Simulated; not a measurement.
**CHClGaNO (SMILES O=C=[N][GaH][Cl]): wB97M-V/6-31G(d) (spherical functions)**

What is the energy change on altering one bond length of CHClGaNO at wB97M-V/6-31G* (spherical functions)? 

Program for the calculation: unnamed code.

153 further runs of the same task are left out: 153 set aside as unsound or not needed. Runs told in other sessions of the task aren't counted.

## Step 1: The structure to begin with

The species is CHClGaNO (6 atoms), meant as a singlet with charge 0. As SMILES, `O=C=[N][GaH][Cl]`. The coordinates come from a PBE0-D4/def2-TZVP relaxation. This is one conformer, not always the lowest.

Bond lengths: O1–C2 1.163 Å, C2–N3 1.203 Å, N3–Ga4 1.824 Å, Ga4–Cl5 2.132 Å, Ga4–H6 1.540 Å. Angles: O1–C2–N3 176.4°, C2–N3–Ga4 142.4°, N3–Ga4–Cl5 115.2°, N3–Ga4–H6 121.8°, Cl5–Ga4–H6 123.0°.

## Step 2: A single-point energy at wB97M-V/6-31G(d) (spherical functions)

molecule.yaml

```yaml
crystal:
  periodic: [false, false, false]
  atoms:
    - symbol: O
      position_ang: [-0.700200, -2.626600, -0.696700]
    - symbol: C
      position_ang: [-0.691800, -1.486000, -0.467600]
    - symbol: "N"
      position_ang: [-0.756800, -0.304700, -0.247900]
    - symbol: Ga
      position_ang: [0.248500, 1.124400, 0.275700]
    - symbol: Cl
      position_ang: [2.297400, 0.694600, 0.677800]
    - symbol: H
      position_ang: [-0.354900, 2.534400, 0.412700]
basis:
  gaussian: {orbitals: 6-31G_st_-spherical.json}
hamiltonian: {xc: {name: wB97M-V}}
accuracy: high
output: {orbitals: {seedname: orbitals}}
```

The basis set 6-31G* is read from a file made from the Basis Set Exchange's data (not shown).

Started as:

```bash
$ dft run molecule.yaml --threads 1 --pin off --max-ram 3480MiB --events-out events.jsonl --progress --plain --runs-dir runs
```

The program printed:

```text
Warning: RAYON_NUM_THREADS=1 ignored (pool sized by the plan → 1); use --threads N
Functional definition: wB97M-V
  name "wB97M-V"
  parameter omega = 0.3/bohr
  parameter cx = 0.15
  parameter cx01 = 1.007
  parameter cx10 = 0.259
  parameter css00 = 0.443
  parameter css04 = -1.437
  parameter css10 = -4.535
  parameter css20 = -3.390
  parameter css43 = 4.278
  parameter cos00 = 1.000
  parameter cos10 = 1.358
  parameter cos20 = 2.924
  parameter cos21 = -8.812
  parameter cos60 = -1.390
  parameter cos61 = 9.142
  parameter b = 6.0
  parameter c = 0.01
  gx(w, u) = 1 - cx + cx01*u + cx10*w
  gss(w, u) = css00 + css04*u^4 + css10*w + css20*w^2 + css43*w^4*u^3
  gos(w, u) = cos00 + cos10*w + (cos20 + cos21*u)*w^2 + (cos60 + cos61*u)*w^6
  exchange = spin_sum(e_x_unif_sr(omega)*gx(b97_w, b97_u_x)) + cx*exact_x_sr(omega) + exact_x_lr(omega)
  correlation = spin_sum(e_c_pw_mod_same_spin*gss(b97_w, b97_u_same))
      + integral(e_c_pw_mod_opposite_spin*gos(b97_w_opposite, b97_u_opposite)) + vv10(b, c)
1936 factors; integrals over basis functions are off by at most 5.4e-9 eV
382 factors; integrals over basis functions are off by at most 1.6e-9 eV
mean field evaluation 1: about -69475.5073 eV, gradient 4.9e1 eV
mean field evaluation 2: about -69475.7289 eV, gradient 5.2e1 eV
mean field evaluation 4: about -69480.1382 eV, gradient 1.4e0 eV
mean field evaluation 8: about -69480.2507 eV, gradient 5.8e-2 eV
mean field evaluation 16: about -69480.2507 eV, gradient 3.5e-5 eV
mean field -69480.25067040 eV, -2553.3521167317 hartree, gradient 7.3e-8 eV, S^2 0.000000; 0 other end points of the search recorded, 0 dependent functions left out
reference -69480.25067582 eV, -2553.3521169311 hartree; 35, 35 occupied and 59, 59 virtual orbitals, 1936 factors
Total energy: -69480.25067582 eV, -2553.3521169311 hartree
```

Wall time 83 s (1 thread of Arm Neoverse V2, shared host); peak memory 0.65 GiB.

## Step 3: The distorted shape at the same level

in.yaml

```yaml
crystal:
  periodic: [false, false, false]
  atoms:
    - {symbol: O, position_ang: [-0.706920, -3.539041, -0.879972]}
    - {symbol: C, position_ang: [-0.691800, -1.486000, -0.467600]}
    - {symbol: "N", position_ang: [-0.756800, -0.304700, -0.247900]}
    - {symbol: Ga, position_ang: [0.248500, 1.124400, 0.275700]}
    - {symbol: Cl, position_ang: [2.297400, 0.694600, 0.677800]}
    - {symbol: H, position_ang: [-0.354900, 2.534400, 0.412700]}
basis:
  gaussian:
    orbitals: 6-31G_st_-spherical.json
hamiltonian:
  xc: {name: wB97M-V}
accuracy: high
output: {orbitals: {seedname: orbitals}}
```

The basis set 6-31G* is read from a file made from the Basis Set Exchange's data (not shown).

Started as:

```bash
$ dft run in.yaml --threads 1 --pin off --max-ram 3480MiB --events-out events.jsonl --progress --plain --runs-dir runs
```

The program printed:

```text
Warning: RAYON_NUM_THREADS=1 ignored (pool sized by the plan → 1); use --threads N
[... 19 set-up lines as earlier in the session ...]
  gx(w, u) = 1 - cx + cx01*u + cx10*w
  gss(w, u) = css00 + css04*u^4 + css10*w + css20*w^2 + css43*w^4*u^3
  gos(w, u) = cos00 + cos10*w + (cos20 + cos21*u)*w^2 + (cos60 + cos61*u)*w^6
[... 2 set-up lines as earlier in the session ...]
      + integral(e_c_pw_mod_opposite_spin*gos(b97_w_opposite, b97_u_opposite)) + vv10(b, c)
1929 factors; integrals over basis functions are off by at most 1.0e-8 eV
400 factors; integrals over basis functions are off by at most 2.1e-9 eV
mean field evaluation 1: about -69464.3822 eV, gradient 5.9e1 eV
mean field evaluation 2: about -69365.9527 eV, gradient 1.8e2 eV
mean field evaluation 4: about -69472.6817 eV, gradient 1.3e1 eV
mean field evaluation 8: about -69473.1579 eV, gradient 9.1e-1 eV
mean field evaluation 16: about -69473.2393 eV, gradient 4.5e-3 eV
mean field evaluation 32: about -69473.2393 eV, gradient 7.5e-8 eV
mean field -69473.23932335 eV, -2553.0944544803 hartree, gradient 2.4e-8 eV, S^2 0.000000; 0 other end points of the search recorded, 0 dependent functions left out
reference -69473.23932894 eV, -2553.0944546857 hartree; 35, 35 occupied and 59, 59 virtual orbitals, 1929 factors
Total energy: -69473.23932894 eV, -2553.0944546857 hartree
```

It took 1.8 min on 1 thread of Arm Neoverse V2, shared host; peak memory 0.65 GiB.

## Step 4: What came out

At wB97M-V/6-31G* (spherical functions):

| quantity | value |
| --- | --- |
| first shape: total energy | -2553.35212 Eh |
| first shape: HOMO energy | -10.89 eV |
| first shape: LUMO energy | -0.08 eV |
| first shape: HOMO–LUMO gap | 10.81 eV |
| distorted shape: total energy | -2553.09445 Eh |
| distorted shape: HOMO energy | -9.82 eV |
| distorted shape: LUMO energy | -0.91 eV |
| distorted shape: HOMO–LUMO gap | 8.91 eV |
| energy change with the O1–C2 bond stretched from 1.163 to 2.094 Å | 7.011 eV |

In words: With the O1–C2 bond stretched from 1.163 to 2.094 Å the energy rises by 7.01 eV (162 kcal/mol). The first shape isn't relaxed at this level, so the change isn't measured from a minimum. A restricted reference can't describe the breaking bond well at this length.
